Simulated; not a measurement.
# Te2Mo: lattice vibrations and screening, part 3 of 4

The task, for Te2Mo: find the equilibrium cell, tighten the relaxation for response calculations, get the zone-centre modes and read the electric field gradients at the nuclei.

DFT PBE+D3(BJ), scalar-relativistic, plane waves, PAW. Earlier steps stand in the parts before.

### 5 Linear response at Γ

Input file input.yaml:

```yaml
crystal:
  lattice:
    - [3.4636871077, 0.0, 0.0]
    - [0.0, 6.3495243747, 0.0]
    - [0.0, 0.0, 13.2644689953]
  atoms:
    - { symbol: Mo, position: [0.0, 0.6021815893, 0.5005848823] }
    - { symbol: Mo, position: [0.5, 0.3978184107, 0.0005848823] }
    - { symbol: Mo, position: [0.0, 0.0347351373, 0.0146135455] }
    - { symbol: Mo, position: [0.5, 0.9652648627, 0.5146135455] }
    - { symbol: Te, position: [0.0, 0.8582420503, 0.6626905364] }
    - { symbol: Te, position: [0.5, 0.1417579497, 0.1626905364] }
    - { symbol: Te, position: [0.0, 0.6455155708, 0.1142219712] }
    - { symbol: Te, position: [0.5, 0.3544844292, 0.6142219712] }
    - { symbol: Te, position: [0.0, 0.2942421193, 0.8526201194] }
    - { symbol: Te, position: [0.5, 0.7057578807, 0.3526201194] }
    - { symbol: Te, position: [0.0, 0.2133011951, 0.4004689452] }
    - { symbol: Te, position: [0.5, 0.7866988049, 0.9004689452] }
basis:
  ecutwfc: 420
kpoints:
  mp_grid: { grid: [10, 6, 4] }
hamiltonian:
  xc: pbe
  dispersion: d3bj
scf:
  occupations: { method: fermi_dirac, width: 0.15 }
output:
  eigenvalues: true
phonons:
  method: dfpt
  eigenvectors: true
```

Command:

```bash
$ dft run input.yaml --threads 8 --pin off --max-ram 22528MiB --backend cpu --events-out ev --progress --plain --runs-dir out
```

Log:

```text
Warning: RAYON_NUM_THREADS=8 ignored (pool sized by the plan → 8); use --threads N
band count auto-derived: 113 (N_el = 184.0; filled up to band 92; 111 by the electrons, moments and atoms)
zone centre: on kpoints.mp_grid the ground state, and the responses unless they are solved on pairs of k-points, stand on 84 of the mesh's 240 k-points, reduced under 2 symmetry operations, with k and −k counted as one. Each operation leaves every solved displacement unchanged or reverses it
Engine: dft, x86_64-unknown-linux-gnu
Pseudopotentials: kind: paw
Pseudopotential: Mo, paw, valence charge 14, recommended cutoff 420 eV (normal), Mo.paw
Pseudopotential: Te, paw, valence charge 16, recommended cutoff 420 eV (normal), Te.paw
Functional definition: PBE
  parameter kappa = 0.804
  parameter beta = 0.06672455060314922
  exchange = pbe_x(kappa = kappa, mu = beta*pi^2/3)
  correlation = pbe_c(beta = beta)
Crystal: 12 atoms, lattice volume = 291.722 Å³
Basis set: ecut = 420 eV, 5687 PW (Γ), exchange–correlation on 48×90×180 points (8 copies of the dense FFT grid, shifted against one another)
Bands: 113, of which v1, the nominal top of the filled ones, is band 92 counted from 1 (91 counted from 0)
Symmetry: 4 space group operations
k-points: 84 of 240 (irreducible under 2 space group operations, time reversal used)
Non-local potential: Mo, projectors of the file, l = 0: 3, l = 1: 2, l = 2: 2, l = 3: 1
Non-local potential: Te, projectors of the file, l = 0: 2, l = 1: 2, l = 2: 2, l = 3: 2
PAW form: soft (Blöchl's): semilocal exchange-correlation on the pseudo side does not see the compensation charge
PAW one-centre angular grid: Mo, 590 points (default); XC on 64 Gauss nodes
PAW one-centre angular grid: Te, 590 points (default); XC on 64 Gauss nodes
Initial density: superposition of atomic densities (neutral atoms: chi_scale 0, normalization atom), corrected by the library's trained network
Initial wavefunctions: pseudopotential atomic-orbital guess
Functional: x = pbe(κ = 0.804, μ = 0.2195149727645171), c = pbe(β = 0.06672455060314922)
SCF iter   1: F=—  HF=-75673.178380 eV  |F-HF|=—  |Δ(HF+E_count)|=         —  Δρ=3.86e-3  dr2=2.21e-2  ethr=1.77e-3  ⟨swp⟩=6.8  Hψ=35501  notcnv=0  defer=29
preconditioner: auto → LDOS  [metal: Δε(μ)=0.031 eV  Ē_g=7.646 eV  σ=0.150 eV  W_gap=0.05  n_scr=84 (ndim 8)  ℏωp=18.4 eV  f_vac=0.011  D(μ)=4.45/eV (n_scr^D=16)  β→1.0]
SCF iter   2: F=—  HF=-75673.194813 eV  |F-HF|=—  |Δ(HF+E_count)|=   1.64e-2  Δρ=1.38e-3  dr2=2.01e-2  ethr=1.20e-5  ⟨swp⟩=2.8  Hψ=21364  notcnv=0  defer=32
SCF iter   3: F=—  HF=-75673.192621 eV  |F-HF|=—  |Δ(HF+E_count)|=   2.19e-3  Δρ=6.07e-4  dr2=3.44e-3  ethr=1.09e-5  ⟨swp⟩=2.0  Hψ=13912  notcnv=0  defer=32
SCF iter   4: F=—  HF=-75673.192288 eV  |F-HF|=—  |Δ(HF+E_count)|=   3.33e-4  Δρ=1.74e-4  dr2=2.61e-4  ethr=1.87e-6  ⟨swp⟩=1.1  Hψ=9677  notcnv=0  defer=32
SCF iter   5: F=—  HF=-75673.192264 eV  |F-HF|=—  |Δ(HF+E_count)|=   2.32e-5  Δρ=3.30e-5  dr2=8.18e-6  ethr=1.42e-7  ⟨swp⟩=2.0  Hψ=10833  notcnv=0  defer=32
SCF iter   6: F=—  HF=-75673.192264 eV  |F-HF|=—  |Δ(HF+E_count)|=   5.21e-8  Δρ=6.92e-6  dr2=2.19e-7  ethr=4.44e-9  ⟨swp⟩=2.7  Hψ=16518  notcnv=0  defer=32
SCF iter   7: F=—  HF=-75673.192264 eV  |F-HF|=—  |Δ(HF+E_count)|=   5.80e-8  Δρ=1.87e-6  dr2=1.12e-8  ethr=1.19e-10  ⟨swp⟩=2.1  Hψ=12936  notcnv=0  defer=32
SCF iter   8: F=—  HF=-75673.192264 eV  |F-HF|=—  |Δ(HF+E_count)|=   5.30e-9  Δρ=5.76e-7  dr2=9.99e-10  ethr=6.11e-12  ⟨swp⟩=2.2  Hψ=16010  notcnv=0  defer=32
SCF iter   9: F=—  HF=-75673.192264 eV  |F-HF|=—  |Δ(HF+E_count)|=  4.51e-10  Δρ=1.60e-7  dr2=6.70e-11  ethr=1.00e-12  ⟨swp⟩=2.0  Hψ=14575  notcnv=0  defer=32
SCF iter  10: F=-75673.192264 eV  HF=-75673.192264 eV  |F-HF|=1.46e-11  |Δ(HF+E_count)|=  5.82e-11  Δρ=5.39e-8  dr2=5.57e-12  ethr=1.00e-12  ⟨swp⟩=12.3  Hψ=48271  notcnv=0
SCF 1 converged in 10 iterations: F = -75673.192264 eV  dr2 = 5.57e-12
DFPT response loops at Γ: preconditioner auto → Kerker (q_TF=auto, 2.527 Å⁻¹) (partly filled bands, converged f_vac=0.012); β = 1.00, the filter's whole step (`scf.mixing.beta` (0.50) is not read by the response loops under this deck's `scf.mixing.preconditioner`; to damp them name `kerker` or `kerker_dos`, under which they read `scf.mixing.beta`, and type it under 1.00, their step now; both keys bind the ground state too); Broyden in place of MSR1
SCF converged after 10 iterations
Free energy (F): -75673.192264 eV
Harris-Foulkes:  -75673.192264 eV  (|F-HF|=1.46e-11)
Internal energy: -75672.853880 eV  (E = F + TS)
E sigma→0 (E₀):  -75673.023072 eV
Entropy (-TS):   -0.338385 eV (-28.199 meV/atom)
Fermi energy:    13.268749 eV
--- Per-component energies (eV) ---
  E_band       = -2203.861129
  E_kinetic    = 3220.996852
  E_local      = -14001.247393  (includes V_loc(G=0)·N_el)
  E_nonlocal   = -1906.174225
  E_hartree    = 7929.366334
  E_xc         = -1733.171051
  E_vxc        = -1756.121611  (∫ρ·V_xc dr)
  E_paw        = -50107.364043  (= ΣΔE_a)
  E_vpaw       = -3620.046123  (= ΣTr[D̂ρ^β])
  E_aug_tail   = -0.001248  (compensation charges beyond the density's cutoff)
  E_ewald      = -19068.647619
  E_disp       = -6.611487  (pairwise vdW)
  E_smearing   = -0.338385  (= −TS)
  E_closure    = -0.000000  (closes the sum)
  Σ components = -75673.192264   (vs F -75673.192264, Δ=0.00e0)
--- Band table (eV; the first three rows and the last of 84) ---
  k-point 0: bands = ["-47.8101", "-47.8101", "-47.7511", "-47.7511", "-23.8438", "-23.8430", "-23.8313", "-23.8313", "-23.8304", "-23.8303", "-23.8208", "-23.8201", "-23.8059", "-23.8052", "-23.7941", "-23.7920", "-23.7917", "-23.7915", "-23.7879", "-23.7877", "-23.7814", "-23.7814", "-23.7768", "-23.7761", "-23.7757", "-23.7739", "-23.7698", "-23.7684", "-23.7669", "-23.7656", "-23.7653", "-23.7649", "-23.7490", "-23.7489", "-23.7376", "-23.7375", "-23.7141", "-23.7138", "-23.7060", "-23.7059", "-23.6996", "-23.6990", "-23.6944", "-23.6942", "-22.0647", "-22.0647", "-21.9606", "-21.9605", "-21.9568", "-21.9568", "-21.8067", "-21.8066", "-21.8000", "-21.8000", "-21.6519", "-21.6519", "-0.1627", "0.3256", "0.7381", "1.5244", "1.7067", "1.9486", "2.0279", "2.3458", "7.1117", "7.2374", "7.5859", "7.9496", "8.5260", "8.8201", "8.9179", "9.1049", "9.4878", "10.6073", "10.6102", "10.6911", "10.7378", "10.7620", "11.0611", "11.1358", "11.2480", "11.4254", "11.7969", "11.9687", "12.2130", "12.4499", "12.6346", "12.7962", "12.9066", "13.0576", "13.3947", "13.6689", "13.6727", "13.9044", "14.0684", "14.2079", "14.3436", "15.0758", "15.1611", "15.1952", "15.5122", "16.0439", "16.0568", "16.2109", "16.2409", "16.4699", "16.6748", "16.9599", "17.7527", "17.8495", "18.3597", "18.6703", "19.0188"]
  k-point 1: bands = ["-47.8101", "-47.8101", "-47.7511", "-47.7511", "-23.8437", "-23.8431", "-23.8311", "-23.8311", "-23.8305", "-23.8304", "-23.8207", "-23.8202", "-23.8058", "-23.8053", "-23.7937", "-23.7920", "-23.7919", "-23.7918", "-23.7879", "-23.7877", "-23.7814", "-23.7814", "-23.7765", "-23.7761", "-23.7755", "-23.7742", "-23.7695", "-23.7686", "-23.7667", "-23.7658", "-23.7652", "-23.7649", "-23.7490", "-23.7489", "-23.7376", "-23.7375", "-23.7141", "-23.7138", "-23.7059", "-23.7059", "-23.6995", "-23.6991", "-23.6944", "-23.6942", "-22.0647", "-22.0647", "-21.9606", "-21.9605", "-21.9568", "-21.9568", "-21.8067", "-21.8066", "-21.8000", "-21.8000", "-21.6519", "-21.6519", "-0.1201", "0.1885", "0.9191", "1.4532", "1.7103", "1.8075", "2.1631", "2.3289", "7.1647", "7.3689", "7.4748", "8.0384", "8.3391", "8.4375", "9.0106", "9.3320", "9.6844", "10.6289", "10.6989", "10.7093", "10.7238", "10.7243", "10.7439", "11.2887", "11.3118", "11.3645", "11.7985", "11.9072", "12.2624", "12.4894", "12.5906", "12.6188", "13.0873", "13.1620", "13.3238", "13.6423", "13.6879", "13.8308", "14.0911", "14.1898", "14.4922", "15.0871", "15.1142", "15.1952", "15.4338", "15.6745", "16.1707", "16.3251", "16.4501", "16.4839", "16.6147", "16.8335", "17.9372", "17.9673", "18.3966", "18.5892", "19.0368"]
  k-point 2: bands = ["-47.8101", "-47.8101", "-47.7511", "-47.7511", "-23.8434", "-23.8434", "-23.8308", "-23.8308", "-23.8308", "-23.8308", "-23.8204", "-23.8204", "-23.8056", "-23.8056", "-23.7929", "-23.7929", "-23.7919", "-23.7919", "-23.7878", "-23.7878", "-23.7814", "-23.7814", "-23.7762", "-23.7762", "-23.7749", "-23.7749", "-23.7690", "-23.7690", "-23.7663", "-23.7663", "-23.7651", "-23.7651", "-23.7490", "-23.7490", "-23.7376", "-23.7376", "-23.7139", "-23.7139", "-23.7059", "-23.7059", "-23.6993", "-23.6993", "-23.6943", "-23.6943", "-22.0647", "-22.0647", "-21.9605", "-21.9605", "-21.9568", "-21.9568", "-21.8067", "-21.8067", "-21.8000", "-21.8000", "-21.6519", "-21.6519", "0.0034", "0.0034", "1.2179", "1.2179", "1.7295", "1.7295", "2.2724", "2.2724", "7.2988", "7.2988", "7.7404", "7.7404", "8.2734", "8.2734", "9.1846", "9.1846", "10.2297", "10.2297", "10.6764", "10.6764", "10.7186", "10.7186", "11.0014", "11.0014", "11.4151", "11.4151", "11.8213", "11.8213", "12.3932", "12.3932", "12.5664", "12.5664", "13.1849", "13.1849", "13.4646", "13.4646", "13.7432", "13.7432", "14.1428", "14.1428", "14.7838", "14.7838", "15.2949", "15.2949", "15.3199", "15.3199", "16.4310", "16.4310", "16.5065", "16.5065", "16.5591", "16.5591", "18.1659", "18.1659", "18.4285", "18.4285", "18.9123"]
  k-point 83: bands = ["-47.7762", "-47.7762", "-47.7733", "-47.7733", "-23.8457", "-23.8457", "-23.8353", "-23.8353", "-23.8149", "-23.8149", "-23.8146", "-23.8146", "-23.8054", "-23.8054", "-23.8028", "-23.8028", "-23.7871", "-23.7871", "-23.7827", "-23.7827", "-23.7791", "-23.7791", "-23.7785", "-23.7785", "-23.7710", "-23.7710", "-23.7649", "-23.7649", "-23.7605", "-23.7605", "-23.7591", "-23.7591", "-23.7508", "-23.7508", "-23.7490", "-23.7490", "-23.7096", "-23.7096", "-23.7075", "-23.7075", "-23.6970", "-23.6970", "-23.6945", "-23.6945", "-22.0961", "-22.0961", "-22.0887", "-22.0887", "-21.8814", "-21.8814", "-21.8780", "-21.8780", "-21.7101", "-21.7101", "-21.7100", "-21.7100", "2.0901", "2.0901", "2.1974", "2.1974", "2.4491", "2.4491", "2.4911", "2.4911", "7.1670", "7.1670", "7.2193", "7.2193", "8.1450", "8.1450", "8.2477", "8.2477", "9.5125", "9.5125", "9.7229", "9.7229", "10.4822", "10.4822", "10.5269", "10.5269", "10.8894", "10.8894", "10.9618", "10.9618", "11.2614", "11.2614", "11.3960", "11.3960", "12.1403", "12.1403", "12.2282", "12.2282", "14.2391", "14.2391", "14.3358", "14.3358", "14.8590", "14.8590", "14.9595", "14.9595", "15.3471", "15.3471", "15.5353", "15.5353", "16.4599", "16.4599", "16.6400", "16.6400", "17.8361", "17.8361", "17.9316", "17.9316", "18.3707"]
--- Phonons (Γ-DFPT): 18 representative perturbations + reference, on 84 of 240 k-points (Σ response iterations 70) ---
  k mesh reduced under 2 symmetry operations, with k and −k counted as one. Each operation leaves every solved displacement unchanged or reverses it
  ASR residual: 9.666e-4 → 0.000e0 eV/Å²; symmetrization residual: 5.050e-5 eV/Å²
  pairwise dispersion correction: d3bj (s6 = 1.0, s8 = 0.7875, a1 = 0.4289, a2_bohr = 4.4407), with the weights of each atom's references fixed at the reference crystal's, and the forces and stress that the weights' published response gives there kept as a pressure on the atom's counted neighbours (hamiltonian.dispersion)
  ASR residual per site (eV/Å²): 9.67e-4 9.67e-4 9.21e-4 9.21e-4 8.05e-5 8.05e-5 1.08e-4 1.08e-4 8.03e-5 8.03e-5 1.10e-4 1.10e-4
  Γ frequencies (cm⁻¹): 0.00 0.00 0.00 14.61 37.71 42.78 78.05 90.72 91.05 96.18 108.45 111.10 112.34 112.41 117.10 118.62 119.69 128.31 131.48 131.99 135.34 141.64 154.05 164.27 185.98 187.00 193.63 196.09 205.50 205.92 242.51 242.99 261.63 262.11 268.62 270.34
  non-analytic LO–TO correction: not included (Born effective charges unavailable; polar crystals: no LO–TO splitting at Γ)
```

Run time: 7.6 min. Hardware: 8 threads of AMD EPYC 9R45 (Zen 5), shared host; peak memory 8.2 GiB.

Optical levels at the zone centre, without the three acoustic modes (i: imaginary):

```csv
cm⁻¹,meV,modes
15,1.8,1
38,4.7,1
43,5.3,1
78,9.7,1
91,11.2,1
91,11.3,1
96,11.9,1
108,13.4,1
111,13.8,1
112,13.9,1
112,13.9,1
117,14.5,1
119,14.7,1
120,14.8,1
128,15.9,1
131,16.3,1
132,16.4,1
135,16.8,1
142,17.6,1
154,19.1,1
164,20.4,1
186,23.1,1
187,23.2,1
194,24.0,1
196,24.3,1
206,25.5,1
206,25.5,1
243,30.1,1
243,30.1,1
262,32.4,1
262,32.5,1
269,33.3,1
270,33.5,1
```

Displacements in the lowest optical mode (15 cm⁻¹), eigenvector over the root of the mass, scaled so that the longest move is 1.

```csv
atom,x,y,z
Mo1,0.00,0.96,0.00
Mo2,0.00,-0.96,0.00
Mo3,0.00,-1.00,0.01
Mo4,0.00,1.00,0.01
Te5,0.00,0.92,-0.02
Te6,0.00,-0.92,-0.02
Te7,0.00,-0.99,0.05
Te8,0.00,0.99,0.05
Te9,0.00,-0.92,0.03
Te10,0.00,0.92,0.03
Te11,0.00,0.98,-0.07
Te12,0.00,-0.98,-0.07
```

Displacements in the highest mode (270 cm⁻¹), eigenvector over the root of the mass, scaled so that the longest move is 1.

```
atom     x      y      z
 Mo1  0.00  -0.16  -0.99
 Mo2  0.00  -0.16   0.99
 Mo3  0.00   0.07   0.52
 Mo4  0.00   0.07  -0.52
 Te5  0.00   0.08   0.45
 Te6  0.00   0.08  -0.45
 Te7  0.00  -0.03  -0.16
 Te8  0.00  -0.03   0.16
 Te9  0.00  -0.04  -0.46
Te10  0.00  -0.04   0.46
Te11  0.00   0.06   0.15
Te12  0.00   0.06  -0.15
```

(Continued in part 4 of 4.)
